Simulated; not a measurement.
# Mo3WSe8: the cost of one run

Method: DFT PBE, scalar-relativistic, plane waves, PAW.

2 further runs of the same task are left out: 2 that didn't finish.

## (1) The starting structure

The structure is hexagonal, space group P-6m2 (No. 187). Conventional cell: a = 3.321 Å, b = 3.321 Å, c = 30.319 Å, α = 90.00°, β = 90.00°, γ = 120.00°. Mo (site symmetry 3m) is surrounded by 6 Se at 2.54 Å. Mo (site symmetry -6m2) has 6 Se at 2.54 Å as nearest neighbours. W (site symmetry -6m2) is surrounded by 6 Se at 2.55 Å. Se (site symmetry 3m) is surrounded by 3 Mo at 2.54 Å. Se (site symmetry 3m) is surrounded by 3 W at 2.55 Å.

Coordinates:

```cif
data_structure
_symmetry_space_group_name_H-M 'P 1'
_symmetry_Int_Tables_number 1
_cell_length_a 3.3206
_cell_length_b 3.3206
_cell_length_c 30.3188
_cell_angle_alpha 90.000
_cell_angle_beta 90.000
_cell_angle_gamma 120.000
_cell_volume 289.51
loop_
_atom_site_label
_atom_site_type_symbol
_atom_site_fract_x
_atom_site_fract_y
_atom_site_fract_z
_atom_site_occupancy
Mo1 Mo 0.66667 0.33333 0.25044 1
Mo2 Mo 0.66667 0.33333 0.74956 1
Mo3 Mo 0.33333 0.66667 0.50000 1
W1 W 0.33333 0.66667 0.00000 1
Se1 Se 0.33333 0.66667 0.30549 1
Se2 Se 0.33333 0.66667 0.80460 1
Se3 Se 0.66667 0.33333 0.05536 1
Se4 Se 0.66667 0.33333 0.55504 1
Se5 Se 0.33333 0.66667 0.19540 1
Se6 Se 0.33333 0.66667 0.69451 1
Se7 Se 0.66667 0.33333 0.94464 1
Se8 Se 0.66667 0.33333 0.44496 1
```

It is the end of an earlier relaxation with the same method, from a generated guess; it is a trial structure. At a tolerance of 0.02 Å it has space group P-6m2 (No. 187); it has 24.13 Å³/atom, an uncorrected energy of -0.65 eV/atom over the elements.

## (2) Static run: bands, density of states and charges

File input.yaml:

```yaml
crystal:
  lattice:
    - [3.3205794927, 0.0, 0.0]
    - [-1.6602897464, 2.875706196, 0.0]
    - [0.0, 0.0, 30.3187877565]
  atoms:
    - { symbol: Mo, position: [0.6666666667, 0.3333333333, 0.250444046] }
    - { symbol: Mo, position: [0.6666666667, 0.3333333333, 0.749555954] }
    - { symbol: Mo, position: [0.3333333333, 0.6666666667, 0.5] }
    - { symbol: W, position: [0.3333333333, 0.6666666667, 0.0] }
    - { symbol: Se, position: [0.3333333333, 0.6666666667, 0.3054885925] }
    - { symbol: Se, position: [0.3333333333, 0.6666666667, 0.8045996824] }
    - { symbol: Se, position: [0.6666666667, 0.3333333333, 0.0553573238] }
    - { symbol: Se, position: [0.6666666667, 0.3333333333, 0.5550443362] }
    - { symbol: Se, position: [0.3333333333, 0.6666666667, 0.1954003176] }
    - { symbol: Se, position: [0.3333333333, 0.6666666667, 0.6945114075] }
    - { symbol: Se, position: [0.6666666667, 0.3333333333, 0.9446426762] }
    - { symbol: Se, position: [0.6666666667, 0.3333333333, 0.4449556638] }
basis:
  ecutwfc: 420
kpoints:
  mp_grid: { grid: [12, 12, 1] }
  band_path:
    path:
      - [[0.0, 0.0, 0.0], [0.5, 0.0, 0.0], [0.33333333, 0.33333333, 0.0], [0.0, 0.0, 0.0], [0.0, 0.0, 0.5], [0.5, 0.0, 0.5], [0.33333333, 0.33333333, 0.5], [0.0, 0.0, 0.5]]
      - [[0.5, 0.0, 0.5], [0.5, 0.0, 0.0]]
      - [[0.33333333, 0.33333333, 0.5], [0.33333333, 0.33333333, 0.0]]
    npoints: 10
hamiltonian:
  xc: pbe
scf:
  occupations: { method: gaussian, width: 0.02 }
  n_extra_bands: 30
output:
  forces: true
  stress: true
  eigenvalues: true
  populations: true
  dos: { projected: true, de: 0.02, nscf_kmesh: { grid: [18, 18, 2] } }
  bader: false
```

Run with:

```sh
$ dft run input.yaml --threads 4 --pin off --max-ram 8192MiB --backend cpu --events-out ev --progress --plain --runs-dir out
```

**Question.** How long does this run take on 4 threads of Intel Xeon at 2.70GHz, shared host, and how much memory does it need?

About 2.6 min, with a peak of 2.4 GiB.
